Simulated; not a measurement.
# Cl2GaH5OSi: two geometries relaxed, part 2 of 2

Aim: relax the geometries before and after the reaction (ligand exchange), and see whether they are two minima and how far apart in energy. Meant to form: Ga1–O5, H10–Cl2; to break: Ga1–Cl2, H10–O5. The start is a guess near the saddle point, from which both ends are pulled out.

RKS PBE/def2-SVP. The steps go on from the part before.

**5. A restrained relaxation towards end B**

Springs on the bonds that form and break draw the guess towards this end; the thresholds are loose.

input.yaml reads:

```yaml
crystal:
  periodic: [false, false, false]
  atoms:
    - { symbol: Ga, position_ang: [0.0, 0.0, 0.0] }
    - { symbol: Cl, position_ang: [0.0, 0.0, 2.59] }
    - { symbol: H, position_ang: [1.3596, 0.0, -0.785] }
    - { symbol: Cl, position_ang: [-1.9398, 0.0, -1.12] }
    - { symbol: O, position_ang: [-0.2677, -1.9652, 0.659] }
    - { symbol: Si, position_ang: [-0.9118, -3.212, -0.2646] }
    - { symbol: H, position_ang: [-0.1135, -4.42, -0.0771] }
    - { symbol: H, position_ang: [-2.2868, -3.4684, 0.154] }
    - { symbol: H, position_ang: [-0.8956, -2.8327, -1.6744] }
    - { symbol: H, position_ang: [-0.1912, -1.4038, 1.8346] }
basis:
  gaussian: { orbitals: def2-SVP }
hamiltonian:
  xc: pbe
relax:
  f_tol: 0.15
  max_steps: 25
  restrain:
    - { distance: [0, 4], at: 1.79, k: 30.0 }
    - { distance: [9, 1], at: 1.37, k: 30.0 }
    - { distance: [0, 1], at: 3.44, k: 30.0 }
    - { distance: [9, 4], at: 2.21, k: 30.0 }
```

On the command line:

```bash
dft run input.yaml --threads 4 --pin off --max-ram 5120MiB --backend cpu --events-out ev --progress --plain --runs-dir out
```

The log of the run:

```text
Warning: RAYON_NUM_THREADS=4 ignored (pool sized by the plan → 4); use --threads N
The last accepted step is kept in <dir> (removed where the run ends without a failure and the disk answers)
Engine: dft, aarch64-unknown-linux-gnu
Functional definition: PBE
  parameter kappa = 0.804
  parameter beta = 0.06672455060314922
  exchange = pbe_x(kappa = kappa, mu = beta*pi^2/3)
  correlation = pbe_c(beta = beta)
1374 factors; their error is unknown
mean field evaluation 1: about -87382.2497 eV, gradient 6.2e1 eV
mean field evaluation 2: about -87280.2932 eV, gradient 1.9e2 eV
mean field evaluation 4: about -87388.5212 eV, gradient 1.5e1 eV
mean field evaluation 8: about -87388.9993 eV, gradient 1.2e-1 eV
mean field evaluation 16: about -87388.9177 eV, gradient 4.5e-4 eV
mean field -87388.91768563 eV, -3211.4834906111 hartree, gradient 3.6e-5 eV, S^2 0.000000; 0 other end points of the search recorded, 0 dependent functions left out
the calculation of the forces begins
reference -87388.91772828 eV, -3211.4834921785 hartree; 46, 46 occupied and 79, 79 virtual orbitals, 1374 factors
relax step   1: F+E_penalty+E_count = -87388.91768563 eV  Δ(F+E_penalty+E_count) = +0.000e0 eV  max|allowed force component| = 2.104e0 eV/Å  E_restraint = 25.30459232 eV  max|allowed force component, restraints' pulls added| = 2.641e1 eV/Å  Δτ_max = 0.0000 Å  (28 SCF iters, accepted)
  distance Ga 0 - O 4 = 2.0900 Å
  distance H 9 - Cl 1 = 1.6056 Å
  distance Ga 0 - Cl 1 = 2.5900 Å
  distance H 9 - O 4 = 1.3050 Å
these checks for a lower state are left out or cut short: starts, cluster_reference, orbital_swaps, neighbouring_geometries, increment
1374 factors; their error is unknown
mean field -87388.60954258 eV, -3211.4721665627 hartree, gradient 1.5e-5 eV, S^2 0.000000; 0 other end points of the search recorded, 0 dependent functions left out
the calculation of the forces begins
reference -87388.60958577 eV, -3211.4721681501 hartree; 46, 46 occupied and 79, 79 virtual orbitals, 1374 factors
relax step   2: F+E_penalty+E_count = -87388.60954258 eV  Δ(F+E_penalty+E_count) = +3.081e-1 eV  max|allowed force component| = 2.234e0 eV/Å  E_restraint = 9.83827417 eV  max|allowed force component, restraints' pulls added| = 1.848e1 eV/Å  Δτ_max = 0.1946 Å  (33 SCF iters, accepted)
  distance Ga 0 - O 4 = 1.9803 Å
  distance H 9 - Cl 1 = 1.4978 Å
  distance Ga 0 - Cl 1 = 2.9472 Å
  distance H 9 - O 4 = 1.6096 Å
these checks for a lower state are left out or cut short: starts, cluster_reference, orbital_swaps, neighbouring_geometries, increment
1374 factors; their error is unknown
mean field evaluation 32: about -87388.6119 eV, gradient 1.6e-5 eV
mean field -87388.61191886 eV, -3211.4722538894 hartree, gradient 1.1e-5 eV, S^2 0.000000; 0 other end points of the search recorded, 0 dependent functions left out
the calculation of the forces begins
reference -87388.61196230 eV, -3211.4722554857 hartree; 46, 46 occupied and 79, 79 virtual orbitals, 1374 factors
relax step   3: F+E_penalty+E_count = -87388.61191886 eV  Δ(F+E_penalty+E_count) = -2.376e-3 eV  max|allowed force component| = 1.787e0 eV/Å  E_restraint = 2.25067067 eV  max|allowed force component, restraints' pulls added| = 8.341e0 eV/Å  Δτ_max = 0.1948 Å  (33 SCF iters, accepted)
  distance Ga 0 - O 4 = 1.8710 Å
  distance H 9 - Cl 1 = 1.3820 Å
  distance Ga 0 - Cl 1 = 3.1886 Å
  distance H 9 - O 4 = 1.9269 Å
these checks for a lower state are left out or cut short: starts, cluster_reference, orbital_swaps, neighbouring_geometries, increment
1374 factors; their error is unknown
mean field -87388.85851106 eV, -3211.4813159858 hartree, gradient 1.2e-5 eV, S^2 0.000000; 0 other end points of the search recorded, 0 dependent functions left out
the calculation of the forces begins
reference -87388.85855481 eV, -3211.4813175935 hartree; 46, 46 occupied and 79, 79 virtual orbitals, 1374 factors
relax step   4: F+E_penalty+E_count = -87388.85851106 eV  Δ(F+E_penalty+E_count) = -2.466e-1 eV  max|allowed force component| = 1.621e0 eV/Å  E_restraint = 0.04114506 eV  max|allowed force component, restraints' pulls added| = 9.394e-1 eV/Å  Δτ_max = 0.1947 Å  (35 SCF iters, accepted)
  distance Ga 0 - O 4 = 1.7900 Å
  distance H 9 - Cl 1 = 1.3308 Å
  distance Ga 0 - Cl 1 = 3.4162 Å
  distance H 9 - O 4 = 2.1846 Å
these checks for a lower state are left out or cut short: starts, cluster_reference, orbital_swaps, neighbouring_geometries, increment
1374 factors; their error is unknown
mean field -87389.05869452 eV, -3211.4886725923 hartree, gradient 1.3e-5 eV, S^2 0.000000; 0 other end points of the search recorded, 0 dependent functions left out
the calculation of the forces begins
reference -87389.05873827 eV, -3211.4886741998 hartree; 46, 46 occupied and 79, 79 virtual orbitals, 1374 factors
relax step   5: F+E_penalty+E_count = -87389.05869452 eV  Δ(F+E_penalty+E_count) = -2.002e-1 eV  max|allowed force component| = 8.302e-1 eV/Å  E_restraint = 0.01432301 eV  max|allowed force component, restraints' pulls added| = 3.514e-1 eV/Å  Δτ_max = 0.2000 Å  (35 SCF iters, accepted)
  distance Ga 0 - O 4 = 1.7967 Å
  distance H 9 - Cl 1 = 1.3453 Å
  distance Ga 0 - Cl 1 = 3.4276 Å
  distance H 9 - O 4 = 2.1980 Å
these checks for a lower state are left out or cut short: starts, cluster_reference, orbital_swaps, neighbouring_geometries, increment
1374 factors; their error is unknown
mean field -87389.12332958 eV, -3211.4910478866 hartree, gradient 1.6e-5 eV, S^2 0.000000; 0 other end points of the search recorded, 0 dependent functions left out
the calculation of the forces begins
reference -87389.12337338 eV, -3211.4910494965 hartree; 46, 46 occupied and 79, 79 virtual orbitals, 1374 factors
relax step   6: F+E_penalty+E_count = -87389.12332958 eV  Δ(F+E_penalty+E_count) = -6.464e-2 eV  max|allowed force component| = 1.121e0 eV/Å  E_restraint = 0.00944333 eV  max|allowed force component, restraints' pulls added| = 8.292e-1 eV/Å  Δτ_max = 0.1939 Å  (29 SCF iters, accepted)
  distance Ga 0 - O 4 = 1.8076 Å
  distance H 9 - Cl 1 = 1.3590 Å
  distance Ga 0 - Cl 1 = 3.4286 Å
  distance H 9 - O 4 = 2.2018 Å
these checks for a lower state are left out or cut short: starts, cluster_reference, orbital_swaps, neighbouring_geometries, increment
1374 factors; their error is unknown
mean field evaluation 64: about -87389.1724 eV, gradient 2.3e-5 eV
mean field -87389.17243169 eV, -3211.4928523560 hartree, gradient 2.3e-5 eV, S^2 0.000000; 0 other end points of the search recorded, 0 dependent functions left out
the calculation of the forces begins
reference -87389.17247556 eV, -3211.4928539682 hartree; 46, 46 occupied and 79, 79 virtual orbitals, 1374 factors
relax step   7: F+E_penalty+E_count = -87389.17243169 eV  Δ(F+E_penalty+E_count) = -4.910e-2 eV  max|allowed force component| = 7.861e-1 eV/Å  E_restraint = 0.01411280 eV  max|allowed force component, restraints' pulls added| = 8.753e-2 eV/Å  Δτ_max = 0.1995 Å  (28 SCF iters, accepted)
  distance Ga 0 - O 4 = 1.8018 Å
  distance H 9 - Cl 1 = 1.3431 Å
  distance Ga 0 - Cl 1 = 3.4319 Å
  distance H 9 - O 4 = 2.2065 Å
1374 factors; their error is unknown
mean field -87389.17243169 eV, -3211.4928523560 hartree, gradient 2.3e-5 eV, S^2 0.000000; 1 other end points of the search recorded, 0 dependent functions left out
the calculation of the forces begins
reference -87389.17247556 eV, -3211.4928539682 hartree; 46, 46 occupied and 79, 79 virtual orbitals, 1374 factors
Total energy: -87389.17247556 eV, -3211.4928539682 hartree
Atom 0 at     0.020776    -0.306491    -0.476699 Å, force     0.045359     0.340303     0.153019 eV/Å
Atom 1 at    -0.162346    -0.105136     2.944428 Å, force     0.101896    -0.786053    -0.634437 eV/Å
Atom 2 at     1.350921     0.497899    -0.537284 Å, force    -0.039872    -0.009883    -0.006503 eV/Å
Atom 3 at    -1.884557     0.365947    -1.238140 Å, force    -0.004506     0.007918    -0.038650 eV/Å
Atom 4 at    -0.029708    -1.983336     0.180688 Å, force    -0.019696    -0.277474     0.197192 eV/Å
Atom 5 at    -0.932316    -3.318790    -0.332621 Å, force    -0.025528    -0.010594    -0.087532 eV/Å
Atom 6 at    -0.155806    -4.563937    -0.004919 Å, force    -0.000601     0.031468     0.033202 eV/Å
Atom 7 at    -2.276740    -3.379007     0.342987 Å, force     0.040965     0.020689     0.023978 eV/Å
Atom 8 at    -1.141423    -3.253171    -1.825805 Å, force    -0.004965    -0.024267     0.045768 eV/Å
Atom 9 at    -0.035601    -1.256078     2.263866 Å, force    -0.093052     0.707893     0.313963 eV/Å
Dipole moment:     0.235599    -0.164655    -0.114725 e Å
```

It took 12 s on 4 threads of Arm Neoverse V1, shared host; peak memory 0.19 GiB.

The steps of the relaxation:

```csv
step,energy from step 1 (eV),largest force component (eV/Å)
1,0.0000,2.1040
2,0.3081,2.2340
3,0.3058,1.7869
4,0.0592,1.6213
5,-0.1410,0.8302
6,-0.2056,1.1209
7,-0.2547,0.7861
```

Step 1 is the start. Energies and forces in the table leave out the springs, which the log lists apart; the run stops on the force with the springs' pull added.

After: Bond lengths: Ga1–H3 1.556 Å, Ga1–Cl4 2.159 Å, Ga1–O5 1.802 Å, O5–Si6 1.692 Å, Si6–H7 1.504 Å, Si6–H8 1.506 Å, Si6–H9 1.509 Å, Cl2–H10 1.343 Å. Angles: H3–Ga1–Cl4 125.4°, H3–Ga1–O5 121.3°, Cl4–Ga1–O5 113.2°, Ga1–O5–Si6 129.7°, O5–Si6–H7 108.2°, O5–Si6–H8 111.8°, O5–Si6–H9 109.9°, H7–Si6–H8 109.3°, H7–Si6–H9 108.9°, H8–Si6–H9 108.8°.

Pairs that crossed the distance rule for bonds on the way: came closer Cl2–H10; moved apart Ga1–Cl2.

**6. Relaxing end B**

It starts where the restrained run ended.

input.yaml reads:

```yaml
crystal:
  periodic: [false, false, false]
  atoms:
    - { symbol: Ga, position_ang: [0.020776, -0.306491, -0.476699] }
    - { symbol: Cl, position_ang: [-0.162346, -0.105136, 2.944428] }
    - { symbol: H, position_ang: [1.350921, 0.497899, -0.537284] }
    - { symbol: Cl, position_ang: [-1.884557, 0.365947, -1.23814] }
    - { symbol: O, position_ang: [-0.029708, -1.983336, 0.180688] }
    - { symbol: Si, position_ang: [-0.932316, -3.31879, -0.332621] }
    - { symbol: H, position_ang: [-0.155806, -4.563937, -0.004919] }
    - { symbol: H, position_ang: [-2.27674, -3.379007, 0.342987] }
    - { symbol: H, position_ang: [-1.141423, -3.253171, -1.825805] }
    - { symbol: H, position_ang: [-0.035601, -1.256078, 2.263866] }
basis:
  gaussian: { orbitals: def2-SVP }
hamiltonian:
  xc: pbe
relax:
  f_tol: 0.03
  max_steps: 50
output:
  orbitals: {}
```

On the command line:

```bash
dft run input.yaml --threads 4 --pin off --max-ram 5120MiB --backend cpu --events-out ev --progress --plain --runs-dir out
```

The log of the run (excerpt; [...] marks lines left out):

```text
Warning: RAYON_NUM_THREADS=4 ignored (pool sized by the plan → 4); use --threads N
[...]
[... 1 set-up line as earlier in the session ...]
[...]
1374 factors; their error is unknown
[...]
mean field -87389.17244777 eV, -3211.4928529470 hartree, gradient 2.6e-5 eV, S^2 0.000000; 0 other end points of the search recorded, 0 dependent functions left out
[...]
reference -87389.17249150 eV, -3211.4928545539 hartree; 46, 46 occupied and 79, 79 virtual orbitals, 1374 factors
relax step   1: F+E_penalty+E_count = -87389.17244777 eV  Δ(F+E_penalty+E_count) = +0.000e0 eV  max|allowed force component| = 7.860e-1 eV/Å  Δτ_max = 0.0000 Å  (27 SCF iters, accepted)
[...]
relax step   4: F+E_penalty+E_count = -87389.36948343 eV  Δ(F+E_penalty+E_count) = -2.101e-2 eV  max|allowed force component| = 8.975e-1 eV/Å  Δτ_max = 0.1951 Å  (28 SCF iters, accepted)
[...]
relax step   7: F+E_penalty+E_count = -87389.64072189 eV  Δ(F+E_penalty+E_count) = -1.385e-1 eV  max|allowed force component| = 1.263e0 eV/Å  Δτ_max = 0.1377 Å  (35 SCF iters, accepted)
[...]
relax step  10: F+E_penalty+E_count = -87389.96454910 eV  Δ(F+E_penalty+E_count) = +6.874e-2 eV  max|allowed force component| = 4.913e0 eV/Å  Δτ_max = 0.1947 Å  (29 SCF iters, rejected (line search))
[...]
relax step  11: F+E_penalty+E_count = -87390.13120570 eV  Δ(F+E_penalty+E_count) = -9.792e-2 eV  max|allowed force component| = 7.659e-1 eV/Å  Δτ_max = 0.0950 Å  (28 SCF iters, accepted)
[...]
relax step  12: F+E_penalty+E_count = -87390.19379485 eV  Δ(F+E_penalty+E_count) = -6.259e-2 eV  max|allowed force component| = 4.934e-1 eV/Å  Δτ_max = 0.0985 Å  (28 SCF iters, accepted)
[...]
1374 factors; their error is unknown
mean field -87390.22381896 eV, -3211.5314901256 hartree, gradient 1.7e-5 eV, S^2 0.000000; 0 other end points of the search recorded, 0 dependent functions left out
[...]
reference -87390.22386171 eV, -3211.5314916964 hartree; 46, 46 occupied and 79, 79 virtual orbitals, 1374 factors
```

**7. The output, continued: end point B relaxed**

The log, continued (excerpt; [...] marks lines left out):

```text
relax step  13: F+E_penalty+E_count = -87390.22381896 eV  Δ(F+E_penalty+E_count) = -3.002e-2 eV  max|allowed force component| = 2.143e-1 eV/Å  Δτ_max = 0.1146 Å  (28 SCF iters, accepted)
[...]
relax step  19: F+E_penalty+E_count = -87390.25096203 eV  Δ(F+E_penalty+E_count) = -7.647e-4 eV  max|allowed force component| = 2.568e-2 eV/Å  Δτ_max = 0.0303 Å  (29 SCF iters, accepted)
[...]
relax step  20: F+E_penalty+E_count = -87390.25131040 eV  Δ(F+E_penalty+E_count) = -3.484e-4 eV  max|allowed force component| = 1.776e-2 eV/Å  Δτ_max = 0.0419 Å  (28 SCF iters, accepted)
1374 factors; their error is unknown
[...]
mean field -87390.25131040 eV, -3211.5325004173 hartree, gradient 1.2e-5 eV, S^2 0.000000; 1 other end points of the search recorded, 0 dependent functions left out
[...]
Atom 0 at    -0.033442     0.019739     0.152149 Å, force    -0.006472    -0.009317     0.010487 eV/Å
Atom 1 at    -0.126653     0.349399     2.335381 Å, force    -0.001039     0.000445    -0.007646 eV/Å
Atom 2 at     1.253333     0.404425    -0.643006 Å, force     0.001952     0.004330    -0.003673 eV/Å
Atom 3 at    -1.994788     0.045176    -0.833195 Å, force     0.006074     0.002619     0.002110 eV/Å
Atom 4 at     0.041097    -2.055602     0.510505 Å, force    -0.001129     0.007947     0.005631 eV/Å
Atom 5 at    -0.938719    -3.264324    -0.274488 Å, force    -0.004506    -0.005785     0.008464 eV/Å
Atom 6 at    -0.365995    -4.584950     0.150963 Å, force    -0.008692     0.013287    -0.006918 eV/Å
Atom 7 at    -2.367960    -3.153439     0.155280 Å, force     0.017763    -0.002807    -0.006444 eV/Å
Atom 8 at    -0.737642    -3.021876    -1.732723 Å, force    -0.001572    -0.004332     0.013513 eV/Å
Atom 9 at     0.023970    -2.040648     1.495634 Å, force    -0.002379    -0.006386    -0.015524 eV/Å
Dipole moment:     0.151578    -0.807218    -0.061968 e Å
```

Run time: 32 s. Hardware: 4 threads of Arm Neoverse V1, shared host; peak memory 0.2 GiB.

Step by step:

```csv
step,energy from step 1 (eV),largest force component (eV/Å)
1,0.0000,0.7860
2,-0.0951,0.3159
3,-0.1760,0.5964
4,-0.1970,0.8975
5,-0.2514,0.6074
6,-0.3298,0.7976
7,-0.4683,1.2632
8,-0.6663,1.2141
9,-0.8608,0.7917
10x,-0.7921,4.9127
11,-0.9588,0.7659
12,-1.0213,0.4934
13,-1.0514,0.2143
14,-1.0620,0.0559
15,-1.0711,0.1617
16,-1.0724,0.0870
17,-1.0768,0.0278
18,-1.0777,0.0287
19,-1.0785,0.0257
20,-1.0789,0.0178
```

Step 1 is the start. 1 step was tried and not accepted (marked x).

After: Bond lengths: Ga1–Cl2 2.210 Å, Ga1–H3 1.561 Å, Ga1–Cl4 2.195 Å, Ga1–O5 2.107 Å, O5–Si6 1.743 Å, Si6–H7 1.501 Å, Si6–H8 1.497 Å, Si6–H9 1.492 Å, O5–H10 0.985 Å. Angles (14 of 15 angles, heavy atoms first): Cl2–Ga1–Cl4 113.8°, Cl2–Ga1–O5 88.9°, Cl4–Ga1–O5 96.9°, Ga1–O5–Si6 125.9°, Cl2–Ga1–H3 120.1°, H3–Ga1–Cl4 120.3°, H3–Ga1–O5 107.5°, Ga1–O5–H10 98.9°, Si6–O5–H10 116.8°, O5–Si6–H7 105.5°, O5–Si6–H8 110.9°, O5–Si6–H9 104.6°, H7–Si6–H8 110.4°, H7–Si6–H9 111.6°.

Pairs that crossed the distance rule for bonds on the way: came closer Ga1–Cl2, O5–H10; moved apart Cl2–H10.

**8. What came out**

What follows sums up all 2 parts.

| quantity | value |
| --- | --- |
| end A | 9 moves, 0.486 eV lower |
| end B | 18 moves, 1.079 eV lower |
| largest difference between the ends | 0.02 Å |
| end B relative to end A | -0.000 eV |

What this shows: The two relaxations end at one structure, within 0.02 Å: no second minimum was found from this start, which doesn't rule one out.
